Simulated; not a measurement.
# Bi3Te2S: one candidate structure

Aim: relax Bi3Te2S from this start, ScCo3B2 type (P6/mmm, No. 191), and see where it ends.

Program: an electronic-structure code. Level of theory: DFT PBE, scalar-relativistic, plane waves, PAW. These are calculated values, not measurements.

1 further run of the same task is left out (it didn't finish). Runs told in other sessions of the task aren't counted.

### 1 The system as given

It takes space group P6/mmm (No. 191, hexagonal). The conventional cell has a = 7.269 Å, b = 7.269 Å, c = 4.426 Å, α = 90.00°, β = 90.00°, γ = 120.00°. Bi (site symmetry mmm) is surrounded by 4 Te at 3.05 Å and 4 Bi at 3.63 Å and 4 S at 4.26 Å. Around Te (site symmetry -6m2) lie 6 Bi at 3.05 Å. S (site symmetry 6/mmm) has 6 Te at 4.20 Å and 12 Bi at 4.26 Å and 2 S at 4.43 Å in its first shell of neighbours.

Coordinates:

```cif
data_structure
_symmetry_space_group_name_H-M 'P 1'
_symmetry_Int_Tables_number 1
_cell_length_a 7.2687
_cell_length_b 7.2687
_cell_length_c 4.4260
_cell_angle_alpha 90.000
_cell_angle_beta 90.000
_cell_angle_gamma 120.000
_cell_volume 202.51
loop_
_atom_site_label
_atom_site_type_symbol
_atom_site_fract_x
_atom_site_fract_y
_atom_site_fract_z
_atom_site_occupancy
Bi1 Bi 0.50000 0.00000 0.50000 1
Bi2 Bi 0.50000 0.50000 0.50000 1
Bi3 Bi 0.00000 0.50000 0.50000 1
Te1 Te 0.33333 0.66667 0.00000 1
Te2 Te 0.66667 0.33333 0.00000 1
S1 S 0.00000 0.00000 0.00000 1
```

This is candidate A: ScCo3B2 type (P6/mmm, No. 191).

### 2 Probe: one point at the start (candidate A)

input.yaml reads:

```yaml
crystal:
  lattice:
    - [7.2686632359, 0.0, 0.0]
    - [-3.634331618, 6.2948470138, 0.0]
    - [0.0, 0.0, 4.4260190227]
  atoms:
    - { symbol: Bi, position: [0.5, 0.0, 0.5] }
    - { symbol: Bi, position: [0.5, 0.5, 0.5] }
    - { symbol: Bi, position: [0.0, 0.5, 0.5] }
    - { symbol: Te, position: [0.3333333333, 0.6666666667, 0.0] }
    - { symbol: Te, position: [0.6666666667, 0.3333333333, 0.0] }
    - { symbol: S, position: [0.0, 0.0, 0.0] }
basis:
  ecutwfc: 420
kpoints:
  mp_grid: { grid: [3, 3, 4] }
hamiltonian:
  xc: pbe
scf:
  occupations: { method: gaussian, width: 0.1 }
  lower_state_search: "off"
output:
  forces: true
  stress: true
  eigenvalues: true
```

Run with:

```bash
$ dft run input.yaml --threads 1 --pin off --max-ram 2560MiB --backend cpu --events-out ev --progress --plain --runs-dir out
```

The log of the run (excerpt; [...] marks lines left out):

```text
Warning: RAYON_NUM_THREADS=1 ignored (pool sized by the plan → 1); use --threads N
[...]
Pseudopotentials: kind: paw
Pseudopotential: Bi, paw, valence charge 15, recommended cutoff 420 eV (normal), Bi.paw
Pseudopotential: Te, paw, valence charge 16, recommended cutoff 420 eV (normal), Te.paw
Pseudopotential: S, paw, valence charge 6, recommended cutoff 420 eV (normal), S.paw
Functional definition: PBE
[...]
Crystal: 6 atoms, lattice volume = 202.513 Å³
Basis set: ecut = 420 eV, 3915 PW (Γ), exchange–correlation on 100×100×60 points (8 copies of the dense FFT grid, shifted against one another)
Bands: 50, of which v1, the nominal top of the filled ones, is band 42 counted from 1 (41 counted from 0)
[...]
SCF converged after 8 iterations
Free energy (F): -52048.040648 eV
[...]
E sigma→0 (E₀):  -52048.012767 eV
Entropy (-TS):   -0.055762 eV (-9.294 meV/atom)
Fermi energy:    8.154508 eV
[...]
--- Forces (eV/Å), atoms counted from 1 ---
  atom   1  Bi     0.00000000     0.00000000     0.00000000
  atom   2  Bi     0.00000000     0.00000000     0.00000000
  atom   3  Bi    -0.00000000     0.00000000     0.00000000
  atom   4  Te     0.00000000     0.00000000     0.00000000
  atom   5  Te    -0.00000000     0.00000000     0.00000000
  atom   6  S      0.00000000    -0.00000000     0.00000000
[...]
--- Stress (GPa, compression-positive) ---
        2.622500       0.000000       0.000000
        0.000000       2.622500       0.000000
        0.000000       0.000000       7.126878
  P = ⅓ Tr σ = 4.1240 GPa (41.240 kbar)
--- Band table (eV; the first three rows and the last of 9) ---
[...]
```

It took 6.9 s on 1 thread of Arm Neoverse V1, shared host; peak memory 0.45 GiB.

The probe gives pressure 4.1 GPa, largest force 0.00 eV/Å, gap on this mesh none (metal). With stress or forces this large, a rough relaxation on a coarse mesh goes ahead of the careful one.

[end of part 1 of 4]
